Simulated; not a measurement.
# Se: one candidate structure, part 2 of 2

Where does Se go from the start given, samarium (9R) type (R-3m, No. 166)?

DFT PBE, scalar-relativistic, plane waves, PAW. The steps go on from the part before.

## Step 4: Full relaxation

Input file input.yaml:

```yaml
crystal:
  lattice:
    - [1.8875645274, 1.089785888, 6.3353714609]
    - [-1.8875645274, 1.089785888, 6.3353714609]
    - [0.0, -2.1795717761, 6.3353714609]
  atoms:
    - { symbol: Se, position: [0.0, 0.0, 0.0] }
    - { symbol: Se, position: [0.2512521495, 0.2512521495, 0.2512521495] }
    - { symbol: Se, position: [0.7487478505, 0.7487478505, 0.7487478505] }
basis:
  ecutwfc: 420
kpoints:
  mp_grid: { grid: [12, 12, 12] }
hamiltonian:
  xc: pbe
scf:
  occupations: { method: gaussian, width: 0.01 }
output:
  forces: true
  stress: true
  eigenvalues: true
relax:
  adjacent_minimum: "off"
  f_tol: 0.01
  max_steps: 80
  cell: { stress_tol: 0.05 }
```

Log:

```text
Warning: RAYON_NUM_THREADS=1 ignored (pool sized by the plan → 1); use --threads N
basis.fft_grid_basis auto: the FFT boxes are laid along the combinations [[1, 0, -1], [0, 1, -1], [0, 0, 1]] of the cell's own vectors, 3.775, 3.775 and 6.700 Å long. The dense box has 27×27×45 points. Along the cell's own vectors, as sized, it would have 45×45×45, 2.78 times as many. Of the 12 symmetry operations that the crystal satisfies within crystal.symmetry.tolerance (time reversal apart; of a slab, those that keep its plane) the dense box along the cell's own vectors carries 12, and the one as laid loses 8 of those. basis.fft_grid_basis: typed keeps the cell's own vectors: state it where this run's energies or levels are differenced outside the engine with another run's, or held beside a run that keeps those vectors.
Engine: dft, x86_64-unknown-linux-gnu
Pseudopotentials: kind: paw
Pseudopotential: Se, paw, valence charge 16, recommended cutoff 420 eV (normal), Se.paw
Functional definition: PBE
  parameter kappa = 0.804
  parameter beta = 0.06672455060314922
  exchange = pbe_x(kappa = kappa, mu = beta*pi^2/3)
  correlation = pbe_c(beta = beta)
Crystal: 3 atoms, lattice volume = 78.193 Å³
Basis set: ecut = 420 eV, 1527 PW (Γ), FFT grids on a1−a3, a2−a3, a3, exchange–correlation on 54×54×90 points (8 copies of the dense FFT grid, shifted against one another)
Bands: 29, of which v1, the nominal top of the filled ones, is band 24 counted from 1 (23 counted from 0)
Symmetry: 12 space group operations
Space group: R-3m (ITA 166), of the structure as read, at distance tolerance 4.3e-5 Å
k-points: 189 of 1728
Non-local potential: Se, projectors of the file, l = 0: 2, l = 1: 2, l = 2: 3, l = 3: 1
PAW form: soft (Blöchl's): semilocal exchange-correlation on the pseudo side does not see the compensation charge
PAW one-centre angular grid: Se, 590 points (default); XC on 64 Gauss nodes
Initial density: superposition of atomic densities (neutral atoms: chi_scale 0, normalization atom), corrected by the library's trained network
Initial wavefunctions: pseudopotential atomic-orbital guess
Functional: x = pbe(κ = 0.804, μ = 0.2195149727645171), c = pbe(β = 0.06672455060314922)
SCF iter   1: F=—  HF=-16406.736725 eV  |F-HF|=—  |Δ(HF+E_count)|=         —  Δρ=2.19e-3  dr2=3.21e-3  ethr=1.77e-3  ⟨swp⟩=6.5  Hψ=22728  notcnv=0
preconditioner: auto → Resta (q_TF=auto, 2.515 Å⁻¹)  ε∞=4.1  [insulator: Δε(μ)=0.208 eV  Ē_g=10.133 eV  σ=0.010 eV  W_gap=1.00  n_scr=22 (ndim 8)  ℏωp=17.8 eV  f_vac=0.100  D(μ)=0.00/eV (n_scr^D=0)  ε∞_Penn≈4.1]
SCF iter   2: F=—  HF=-16406.735856 eV  |F-HF|=—  |Δ(HF+E_count)|=   8.69e-4  Δρ=1.16e-3  dr2=9.56e-4  ethr=6.69e-6  ⟨swp⟩=2.0  Hψ=9390  notcnv=0  defer=189
SCF iter   3: F=—  HF=-16406.736111 eV  |F-HF|=—  |Δ(HF+E_count)|=   2.55e-4  Δρ=1.92e-4  dr2=4.16e-5  ethr=1.99e-6  ⟨swp⟩=2.0  Hψ=7750  notcnv=0  defer=189
SCF iter   4: F=—  HF=-16406.736086 eV  |F-HF|=—  |Δ(HF+E_count)|=   2.55e-5  Δρ=1.05e-4  dr2=8.15e-6  ethr=8.67e-8  ⟨swp⟩=2.0  Hψ=9828  notcnv=0  defer=189
SCF iter   5: F=—  HF=-16406.736097 eV  |F-HF|=—  |Δ(HF+E_count)|=   1.13e-5  Δρ=3.01e-5  dr2=1.25e-6  ethr=1.70e-8  ⟨swp⟩=2.0  Hψ=9828  notcnv=0  defer=189
SCF iter   6: F=—  HF=-16406.736097 eV  |F-HF|=—  |Δ(HF+E_count)|=   2.73e-7  Δρ=1.52e-5  dr2=5.78e-7  ethr=2.61e-9  ⟨swp⟩=2.0  Hψ=9823  notcnv=0  defer=189
SCF iter   7: F=-16406.736097 eV  HF=-16406.736097 eV  |F-HF|=5.26e-8  |Δ(HF+E_count)|=   1.20e-7  Δρ=7.14e-6  dr2=6.09e-8  ethr=2.08e-10  ⟨swp⟩=6.5  Hψ=26565  notcnv=0
SCF 1 converged in 7 iterations: F = -16406.736097 eV  dr2 = 6.09e-8
relax step   1: F+E_penalty+E_count = -16406.73609727 eV  Δ(F+E_penalty+E_count) = +0.000e0 eV  max|allowed force component| = 2.060e-3 eV/Å  Δτ_max = 0.0000 Å  P = -0.086 GPa  Ω = 78.193 Å³  (7 SCF iters, dr2 threshold 1.00e-7 eV, accepted)
Crystal: 3 atoms, lattice volume = 77.992 Å³
Initial density: handed on by an earlier stage of this run
Initial wavefunctions: those handed on with the density
iter 1 solved again at ethr=3.06e-7 eV; its pass at ethr=3.10e-3 eV (dr2=1.47e-4 eV) is discarded
SCF iter   1: F=—  HF=-16406.737727 eV  |F-HF|=—  |Δ(HF+E_count)|=         —  Δρ=4.76e-4  dr2=2.42e-4  ethr=3.06e-7  ⟨swp⟩=3.0  Hψ=31904  notcnv=0
preconditioner: auto → Resta (q_TF=auto, 2.516 Å⁻¹)  ε∞=4.1  [insulator: Δε(μ)=0.281 eV  Ē_g=10.143 eV  σ=0.010 eV  W_gap=1.00  n_scr=22 (ndim 8)  ℏωp=17.8 eV  f_vac=0.103  D(μ)=0.00/eV (n_scr^D=0)  ε∞_Penn≈4.1]
SCF iter   2: F=—  HF=-16406.737667 eV  |F-HF|=—  |Δ(HF+E_count)|=   6.04e-5  Δρ=2.68e-4  dr2=6.66e-5  ethr=3.06e-7  ⟨swp⟩=2.0  Hψ=6129  notcnv=0
SCF iter   3: F=—  HF=-16406.737660 eV  |F-HF|=—  |Δ(HF+E_count)|=   6.61e-6  Δρ=7.64e-5  dr2=9.37e-6  ethr=1.39e-7  ⟨swp⟩=2.0  Hψ=6993  notcnv=0
SCF iter   4: F=—  HF=-16406.737660 eV  |F-HF|=—  |Δ(HF+E_count)|=   9.89e-7  Δρ=3.02e-5  dr2=8.17e-7  ethr=1.95e-8  ⟨swp⟩=2.0  Hψ=10017  notcnv=0
SCF iter   5: F=-16406.737660 eV  HF=-16406.737660 eV  |F-HF|=2.59e-8  |Δ(HF+E_count)|=   3.75e-7  Δρ=8.88e-6  dr2=6.46e-8  ethr=6.25e-10  ⟨swp⟩=5.4  Hψ=24404  notcnv=0
SCF 2 converged in 5 iterations: F = -16406.737660 eV  dr2 = 6.46e-8
relax step   2: F+E_penalty+E_count = -16406.73765991 eV  Δ(F+E_penalty+E_count) = -1.563e-3 eV  max|allowed force component| = 3.865e-2 eV/Å  Δτ_max = 0.0001 Å  P = +0.069 GPa  Ω = 77.992 Å³  energy of the carried Pulay correction = +1.202e-5 eV  (5 SCF iters, dr2 threshold 3.00e-7 eV, accepted)
Crystal: 3 atoms, lattice volume = 78.784 Å³
Basis set: ecut = 420 eV, 1551 PW (Γ), FFT grids on a1−a3, a2−a3, a3, exchange–correlation on 54×54×90 points (8 copies of the dense FFT grid, shifted against one another)
iter 1 solved again at ethr=5.07e-7 eV; its pass at ethr=3.10e-3 eV (dr2=2.43e-4 eV) is discarded
SCF iter   1: F=—  HF=-16406.738993 eV  |F-HF|=—  |Δ(HF+E_count)|=         —  Δρ=6.87e-4  dr2=2.94e-4  ethr=5.07e-7  ⟨swp⟩=2.0  Hψ=32885  notcnv=0
preconditioner: auto → Resta (q_TF=auto, 2.512 Å⁻¹)  ε∞=4.1  [insulator: Δε(μ)=0.293 eV  Ē_g=10.154 eV  σ=0.010 eV  W_gap=1.00  n_scr=22 (ndim 8)  ℏωp=17.7 eV  f_vac=0.122  D(μ)=0.00/eV (n_scr^D=0)  ε∞_Penn≈4.1]
SCF iter   2: F=—  HF=-16406.738966 eV  |F-HF|=—  |Δ(HF+E_count)|=   2.80e-5  Δρ=3.75e-4  dr2=6.44e-5  ethr=5.07e-7  ⟨swp⟩=1.6  Hψ=5649  notcnv=0
SCF iter   3: F=—  HF=-16406.738936 eV  |F-HF|=—  |Δ(HF+E_count)|=   2.99e-5  Δρ=7.64e-5  dr2=5.60e-6  ethr=1.34e-7  ⟨swp⟩=2.0  Hψ=7005  notcnv=0
SCF iter   4: F=—  HF=-16406.738935 eV  |F-HF|=—  |Δ(HF+E_count)|=   4.29e-7  Δρ=2.44e-5  dr2=3.18e-7  ethr=1.17e-8  ⟨swp⟩=2.0  Hψ=10017  notcnv=0
SCF iter   5: F=-16406.738935 eV  HF=-16406.738935 eV  |F-HF|=2.04e-10  |Δ(HF+E_count)|=   8.27e-8  Δρ=7.41e-6  dr2=4.01e-8  ethr=1.95e-10  ⟨swp⟩=5.9  Hψ=24619  notcnv=0
SCF 3 converged in 5 iterations: F = -16406.738935 eV  dr2 = 4.01e-8
relax step   3: F+E_penalty+E_count = -16406.73893529 eV  Δ(F+E_penalty+E_count) = -1.275e-3 eV  max|allowed force component| = 2.808e-2 eV/Å  Δτ_max = 0.0252 Å  P = +0.303 GPa  Ω = 78.784 Å³  energy of the carried Pulay correction = -3.385e-5 eV  (5 SCF iters, dr2 threshold 9.34e-8 eV, accepted)
Crystal: 3 atoms, lattice volume = 79.930 Å³
Basis set: ecut = 420 eV, 1563 PW (Γ), FFT grids on a1−a3, a2−a3, a3, exchange–correlation on 54×54×90 points (8 copies of the dense FFT grid, shifted against one another)
iter 1 solved again at ethr=7.75e-7 eV; its pass at ethr=3.10e-3 eV (dr2=3.72e-4 eV) is discarded
SCF iter   1: F=—  HF=-16406.739913 eV  |F-HF|=—  |Δ(HF+E_count)|=         —  Δρ=6.03e-4  dr2=4.38e-4  ethr=7.75e-7  ⟨swp⟩=2.0  Hψ=33165  notcnv=0
preconditioner: auto → Resta (q_TF=auto, 2.506 Å⁻¹)  ε∞=4.0  [insulator: Δε(μ)=0.309 eV  Ē_g=10.131 eV  σ=0.010 eV  W_gap=1.00  n_scr=22 (ndim 8)  ℏωp=17.6 eV  f_vac=0.137  D(μ)=0.00/eV (n_scr^D=0)  ε∞_Penn≈4.0]
SCF iter   2: F=—  HF=-16406.739858 eV  |F-HF|=—  |Δ(HF+E_count)|=   5.54e-5  Δρ=3.12e-4  dr2=4.73e-5  ethr=7.75e-7  ⟨swp⟩=2.0  Hψ=6195  notcnv=0
SCF iter   3: F=—  HF=-16406.739840 eV  |F-HF|=—  |Δ(HF+E_count)|=   1.76e-5  Δρ=1.20e-4  dr2=9.46e-6  ethr=9.85e-8  ⟨swp⟩=2.0  Hψ=9711  notcnv=0
SCF iter   4: F=—  HF=-16406.739841 eV  |F-HF|=—  |Δ(HF+E_count)|=   7.68e-7  Δρ=2.50e-5  dr2=4.87e-7  ethr=1.97e-8  ⟨swp⟩=3.0  Hψ=10017  notcnv=0
SCF iter   5: F=-16406.739841 eV  HF=-16406.739841 eV  |F-HF|=5.09e-8  |Δ(HF+E_count)|=   1.82e-7  Δρ=9.00e-6  dr2=5.75e-8  ethr=6.25e-10  ⟨swp⟩=5.7  Hψ=24536  notcnv=0
SCF 4 converged in 5 iterations: F = -16406.739841 eV  dr2 = 5.75e-8
relax step   4: F+E_penalty+E_count = -16406.73984095 eV  Δ(F+E_penalty+E_count) = -9.057e-4 eV  max|allowed force component| = 1.409e-2 eV/Å  Δτ_max = 0.0187 Å  P = +0.107 GPa  Ω = 79.930 Å³  energy of the carried Pulay correction = -9.960e-5 eV  (5 SCF iters, dr2 threshold 3.00e-7 eV, accepted)
Crystal: 3 atoms, lattice volume = 80.455 Å³
Basis set: ecut = 420 eV, 1565 PW (Γ), FFT grids on a1−a3, a2−a3, a3, exchange–correlation on 54×54×90 points (8 copies of the dense FFT grid, shifted against one another)
iter 1 solved again at ethr=2.51e-7 eV; its pass at ethr=3.10e-3 eV (dr2=1.21e-4 eV) is discarded
SCF iter   1: F=—  HF=-16406.740026 eV  |F-HF|=—  |Δ(HF+E_count)|=         —  Δρ=2.83e-4  dr2=1.12e-4  ethr=2.51e-7  ⟨swp⟩=3.0  Hψ=32431  notcnv=0
preconditioner: auto → Resta (q_TF=auto, 2.503 Å⁻¹)  ε∞=4.0  [insulator: Δε(μ)=0.324 eV  Ē_g=10.120 eV  σ=0.010 eV  W_gap=1.00  n_scr=28 (ndim 8)  ℏωp=17.6 eV  f_vac=0.144  D(μ)=0.00/eV (n_scr^D=0)  ε∞_Penn≈4.0]
SCF iter   2: F=—  HF=-16406.740011 eV  |F-HF|=—  |Δ(HF+E_count)|=   1.50e-5  Δρ=1.43e-4  dr2=1.11e-5  ethr=2.34e-7  ⟨swp⟩=2.0  Hψ=6112  notcnv=0
SCF iter   3: F=—  HF=-16406.740001 eV  |F-HF|=—  |Δ(HF+E_count)|=   1.02e-5  Δρ=5.87e-5  dr2=2.52e-6  ethr=2.31e-8  ⟨swp⟩=2.1  Hψ=9546  notcnv=0
SCF iter   4: F=—  HF=-16406.740001 eV  |F-HF|=—  |Δ(HF+E_count)|=   2.44e-7  Δρ=1.27e-5  dr2=1.52e-7  ethr=5.25e-9  ⟨swp⟩=2.5  Hψ=8253  notcnv=0
SCF iter   5: F=-16406.740002 eV  HF=-16406.740002 eV  |F-HF|=1.66e-8  |Δ(HF+E_count)|=   5.70e-8  Δρ=5.00e-6  dr2=1.82e-8  ethr=1.37e-10  ⟨swp⟩=5.0  Hψ=22894  notcnv=0
SCF 5 converged in 5 iterations: F = -16406.740002 eV  dr2 = 1.82e-8
relax step   5: F+E_penalty+E_count = -16406.74000155 eV  Δ(F+E_penalty+E_count) = -1.606e-4 eV  max|allowed force component| = 7.316e-4 eV/Å  Δτ_max = 0.0079 Å  P = +0.010 GPa  Ω = 80.455 Å³  energy of the carried Pulay correction = -1.294e-4 eV  (5 SCF iters, dr2 threshold 6.58e-8 eV, accepted)
Crystal: 3 atoms, lattice volume = 80.800 Å³
iter 1 solved again at ethr=1.02e-7 eV; its pass at ethr=3.10e-3 eV (dr2=4.87e-5 eV) is discarded
SCF iter   1: F=—  HF=-16406.740028 eV  |F-HF|=—  |Δ(HF+E_count)|=         —  Δρ=2.14e-4  dr2=5.05e-5  ethr=1.02e-7  ⟨swp⟩=3.0  Hψ=32940  notcnv=0
preconditioner: auto → Resta (q_TF=auto, 2.501 Å⁻¹)  ε∞=4.0  [insulator: Δε(μ)=0.334 eV  Ē_g=10.116 eV  σ=0.010 eV  W_gap=1.00  n_scr=28 (ndim 8)  ℏωp=17.5 eV  f_vac=0.149  D(μ)=0.00/eV (n_scr^D=0)  ε∞_Penn≈4.0]
SCF iter   2: F=—  HF=-16406.740019 eV  |F-HF|=—  |Δ(HF+E_count)|=   9.00e-6  Δρ=1.12e-4  dr2=5.89e-6  ethr=1.02e-7  ⟨swp⟩=2.0  Hψ=6038  notcnv=0
SCF iter   3: F=—  HF=-16406.740020 eV  |F-HF|=—  |Δ(HF+E_count)|=   1.03e-6  Δρ=4.04e-5  dr2=1.13e-6  ethr=1.23e-8  ⟨swp⟩=2.0  Hψ=9920  notcnv=0
SCF iter   4: F=—  HF=-16406.740020 eV  |F-HF|=—  |Δ(HF+E_count)|=   3.66e-7  Δρ=8.78e-6  dr2=5.94e-8  ethr=2.35e-9  ⟨swp⟩=2.0  Hψ=10017  notcnv=0
SCF iter   5: F=—  HF=-16406.740020 eV  |F-HF|=—  |Δ(HF+E_count)|=   2.16e-8  Δρ=3.11e-6  dr2=7.33e-9  ethr=1.24e-10  ⟨swp⟩=2.9  Hψ=9671  notcnv=0
SCF iter   6: F=—  HF=-16406.740020 eV  |F-HF|=—  |Δ(HF+E_count)|=   6.53e-9  Δρ=6.36e-7  dr2=4.29e-10  ethr=1.53e-11  ⟨swp⟩=2.0  Hψ=7182  notcnv=0
SCF iter   7: F=—  HF=-16406.740020 eV  |F-HF|=—  |Δ(HF+E_count)|=  3.42e-10  Δρ=3.46e-7  dr2=1.02e-10  ethr=1.00e-12  ⟨swp⟩=2.0  Hψ=10017  notcnv=0
SCF iter   8: F=-16406.740020 eV  HF=-16406.740020 eV  |F-HF|=1.09e-11  |Δ(HF+E_count)|=  1.86e-10  Δρ=7.50e-8  dr2=6.51e-12  ethr=1.00e-12  ⟨swp⟩=6.0  Hψ=26820  notcnv=0
SCF 6 converged in 8 iterations: F = -16406.740020 eV  dr2 = 6.51e-12
relax step   6: F+E_penalty+E_count = -16406.74001962 eV  Δ(F+E_penalty+E_count) = -1.808e-5 eV  max|allowed force component| = 5.192e-4 eV/Å  Δτ_max = 0.0068 Å  P = +0.005 GPa  Ω = 80.800 Å³  energy of the carried Pulay correction = -1.488e-4 eV  (8 SCF iters, accepted)
Basis set: ecut = 420 eV, 1565 PW (Γ), FFT grids on a1−a3, a2−a3, a3, exchange–correlation on 54×54×96 points (8 copies of the dense FFT grid, shifted against one another)
Initial wavefunctions: pseudopotential atomic-orbital guess (no wavefunctions were taken with the density)
iter 1 solved again at ethr=7.79e-8 eV; its pass at ethr=3.10e-3 eV (dr2=3.74e-5 eV) is discarded
SCF iter   1: F=—  HF=-16406.728229 eV  |F-HF|=—  |Δ(HF+E_count)|=         —  Δρ=7.12e-4  dr2=1.89e-5  ethr=7.79e-8  ⟨swp⟩=3.0  Hψ=37718  notcnv=0
preconditioner: auto → Resta (q_TF=auto, 2.501 Å⁻¹)  ε∞=4.0  [insulator: Δε(μ)=0.337 eV  Ē_g=10.118 eV  σ=0.010 eV  W_gap=1.00  n_scr=28 (ndim 8)  ℏωp=17.5 eV  f_vac=0.151  D(μ)=0.00/eV (n_scr^D=0)  ε∞_Penn≈4.0]
SCF iter   2: F=—  HF=-16406.737003 eV  |F-HF|=—  |Δ(HF+E_count)|=   8.77e-3  Δρ=3.59e-4  dr2=2.65e-6  ethr=3.93e-8  ⟨swp⟩=2.2  Hψ=8123  notcnv=0
SCF iter   3: F=—  HF=-16406.739662 eV  |F-HF|=—  |Δ(HF+E_count)|=   2.66e-3  Δρ=1.42e-4  dr2=9.91e-7  ethr=5.53e-9  ⟨swp⟩=2.7  Hψ=8241  notcnv=0
SCF iter   4: F=—  HF=-16406.740140 eV  |F-HF|=—  |Δ(HF+E_count)|=   4.79e-4  Δρ=1.41e-5  dr2=2.15e-7  ethr=2.06e-9  ⟨swp⟩=2.0  Hψ=7359  notcnv=0
SCF iter   5: F=—  HF=-16406.740144 eV  |F-HF|=—  |Δ(HF+E_count)|=   3.42e-6  Δρ=3.72e-6  dr2=2.55e-8  ethr=4.47e-10  ⟨swp⟩=2.0  Hψ=10017  notcnv=0
SCF iter   6: F=—  HF=-16406.740144 eV  |F-HF|=—  |Δ(HF+E_count)|=   6.68e-8  Δρ=1.52e-6  dr2=6.88e-9  ethr=5.32e-11  ⟨swp⟩=3.0  Hψ=10004  notcnv=0
SCF iter   7: F=—  HF=-16406.740144 eV  |F-HF|=—  |Δ(HF+E_count)|=   3.98e-9  Δρ=5.60e-7  dr2=4.95e-10  ethr=1.43e-11  ⟨swp⟩=2.0  Hψ=6716  notcnv=0
SCF iter   8: F=-16406.740144 eV  HF=-16406.740144 eV  |F-HF|=3.64e-11  |Δ(HF+E_count)|=   1.82e-9  Δρ=1.44e-7  dr2=2.01e-11  ethr=1.00e-12  ⟨swp⟩=4.1  Hψ=30536  notcnv=0
SCF 7 converged in 8 iterations: F = -16406.740144 eV  dr2 = 2.01e-11
relax step   7: F+E_penalty+E_count = -16406.74014383 eV  Δ(F+E_penalty+E_count) = -1.242e-4 eV  max|allowed force component| = 4.999e-4 eV/Å  Δτ_max = 0.0000 Å  P = +0.003 GPa  Ω = 80.800 Å³  stress off target by 4.70e-3 GPa  SCF on the basis re-selected at this cell (its energy is not comparable with the rows above)  (8 SCF iters)
basis re-selected at this cell: Δ(F+E_penalty+E_count) = -1.242e-4 eV, ΔP = -0.001 GPa vs the last step (what re-selecting the basis moved, of the pressure what is left beyond the Pulay correction that the steps carried, after the strain that the cell walked since its last selection, with what the two solves' SCF thresholds leave and, on support functions, any second-order correction that the steps lacked; it is no measure of the basis error at this ecutwfc). The dense FFT grid was sized anew with the basis: this SCF ran on 27×27×48 points, the steps before it on 27×27×45, so part of this shift can come from that change (see relax.cell in the input reference). This SCF's stress stands 4.70e-3 GPa from its target on what of the cell is left free (relax.cell.stress_tol is 5.00e-2 GPa) and its largest allowed force component is 5.00e-4 eV/Å (relax.f_tol is 1.00e-2 eV/Å): within both
SCF converged after 8 iterations
Free energy (F): -16406.740144 eV
Harris-Foulkes:  -16406.740144 eV  (|F-HF|=3.64e-11)
Internal energy: -16406.740144 eV  (E = F + TS)
E sigma→0 (E₀):  -16406.740144 eV
Fermi energy:    6.920507 eV
--- Per-component energies (eV) ---
  E_band       = -1221.787272
  E_kinetic    = 349.493624
  E_local      = -8254.244045  (includes V_loc(G=0)·N_el)
  E_nonlocal   = -1781.947942
  E_hartree    = 4052.761333
  E_xc         = -310.203504
  E_vxc        = -291.242551  (∫ρ·V_xc dr)
  E_paw        = -5736.873229  (= ΣΔE_a)
  E_vpaw       = 650.633074  (= ΣTr[D̂ρ^β])
  E_aug_tail   = -0.001807  (compensation charges beyond the density's cutoff)
  E_ewald      = -4725.724574
  E_smearing   = -0.000000  (= −TS)
  E_closure    = 0.000000  (closes the sum)
  Σ components = -16406.740144   (vs F -16406.740144, Δ=0.00e0)
--- Forces (eV/Å), atoms counted from 1 ---
  atom   1  Se     0.00000000     0.00000000     0.00000000
  atom   2  Se     0.00000000     0.00000000    -0.00049986
  atom   3  Se     0.00000000    -0.00000000     0.00049986
  max |Σ_I F_I| component: 2.31e-18 eV/Å
--- Stress (GPa, compression-positive) ---
        0.002552       0.000000      -0.000000
        0.000000       0.002552      -0.000000
       -0.000000      -0.000000       0.004700
  P = ⅓ Tr σ = 0.0033 GPa (0.033 kbar)
--- Band table (eV; the first three rows and the last of 189) ---
  k-point 0: bands = ["-42.3665", "-42.3632", "-42.3632", "-42.3591", "-42.3591", "-40.5775", "-40.5775", "-40.5773", "-40.5773", "-40.5657", "-40.5657", "-40.5657", "-40.5657", "-40.5618", "-40.5616", "-9.1438", "-5.8918", "-3.2543", "4.1255", "4.1255", "4.5865", "5.0498", "6.2109", "6.2109", "7.8893", "8.3631", "8.3631", "13.1898", "14.6107"]
  k-point 1: bands = ["-42.3665", "-42.3632", "-42.3632", "-42.3591", "-42.3590", "-40.5775", "-40.5774", "-40.5773", "-40.5773", "-40.5658", "-40.5658", "-40.5656", "-40.5656", "-40.5617", "-40.5616", "-9.0704", "-5.8487", "-3.3186", "3.4760", "3.9643", "4.3771", "5.5213", "6.1616", "6.2565", "8.0632", "8.3535", "8.4310", "13.4067", "14.1703"]
  k-point 2: bands = ["-42.3664", "-42.3632", "-42.3632", "-42.3590", "-42.3589", "-40.5775", "-40.5773", "-40.5773", "-40.5771", "-40.5659", "-40.5658", "-40.5657", "-40.5656", "-40.5617", "-40.5616", "-8.8538", "-5.7288", "-3.5277", "2.6404", "3.6044", "3.8145", "5.4574", "6.2733", "6.6761", "7.7493", "8.6458", "8.9124", "13.4307", "13.9041"]
  k-point 188: bands = ["-42.3665", "-42.3632", "-42.3632", "-42.3591", "-42.3591", "-40.5775", "-40.5775", "-40.5773", "-40.5773", "-40.5657", "-40.5657", "-40.5656", "-40.5656", "-40.5617", "-40.5617", "-9.1174", "-6.0559", "-2.9906", "3.7798", "4.1070", "4.1070", "6.1937", "6.2777", "6.2777", "7.0876", "8.2990", "8.2990", "13.9762", "14.7787"]
--- Relaxed structure (6 steps of the walk, 6 accepted, 1 SCFs on fresh bases) ---
  F+E_penalty+E_count = -16406.74014383 eV   max|allowed force component| = 4.999e-4 eV/Å   (the final SCF, on the basis selected at the relaxed cell)
  cell:  # Å, volume = 80.8000 Å³
    - [1.877495755422666, 1.0839726797782485, 6.617021852391761]
    - [-1.877495755422666, 1.0839726797782485, 6.617021852391761]
    - [2.6069359772544242e-33, -2.16794535960872, 6.617021852383206]
  atoms:
    - { symbol: Se, position: [6.132328323139236e-20, 6.132328323139231e-20, 6.132328323192341e-20] }
    - { symbol: Se, position: [0.25434349104365184, 0.25434349104365184, 0.2543434910436519] }
    - { symbol: Se, position: [0.7456565089563483, 0.7456565089563483, 0.7456565089563484] }
```

Wall time 76 s (1 thread of an x86-64 CPU, shared host); peak memory 0.71 GiB.

Relaxation path:

| step | energy from step 1 (eV/cell) | largest force component (eV/Å) | pressure (GPa) | volume (Å³) |
| --- | --- | --- | --- | --- |
| 1 | 0.0000 | 0.0021 | -0.09 | 78.19 |
| 2 | -0.0016 | 0.0386 | 0.07 | 77.99 |
| 3 | -0.0028 | 0.0281 | 0.30 | 78.78 |
| 4 | -0.0037 | 0.0141 | 0.11 | 79.93 |
| 5 | -0.0039 | 0.0007 | 0.01 | 80.46 |
| 6 | -0.0039 | 0.0005 | 0.00 | 80.80 |
| 7 | -0.0040 | 0.0005 | 0.00 | 80.80 |

Step 1 is the start. Step 7 repeats the geometry before it on a plane-wave basis chosen anew for that cell, so its energy need not be comparable with the rows above.

Lengths and angles in the start's conventional setting:

|  | before | after | change |
| --- | --- | --- | --- |
| a (Å) | 3.775 | 3.755 | -0.5 % |
| b (Å) | 3.775 | 3.755 | -0.5 % |
| c (Å) | 19.006 | 19.851 | +4.4 % |
| volume (Å³/atom) | 26.06 | 26.93 | +3.3 % |
| shortest distance (Å) | 2.680 | 2.676 | -0.2 % |
| space group (0.01 Å) | R-3m | R-3m | same |

The run keeps the 12 symmetry operations of the start, so it could not have lowered the symmetry.

## Step 5: Results

The summary covers parts 1 to 2. Changes of volume or cell count from the first structure of part 1.

| quantity | value |
| --- | --- |
| cell (conventional) | a = 3.755 Å, b = 3.755 Å, c = 19.851 Å, α = 90.00°, β = 90.00°, γ = 120.00° |
| space group | R-3m (No. 166) |
| volume | 26.93 Å³/atom |
| gap on the mesh | 0.33 eV |

**Reading.** The space group stayed R-3m, and from the first guess the volume went from 30.65 to 26.93 Å³/atom.

The gaps are Kohn-Sham values of a semilocal functional, not quasiparticle or optical gaps. Such gaps usually fall short of the measured ones.
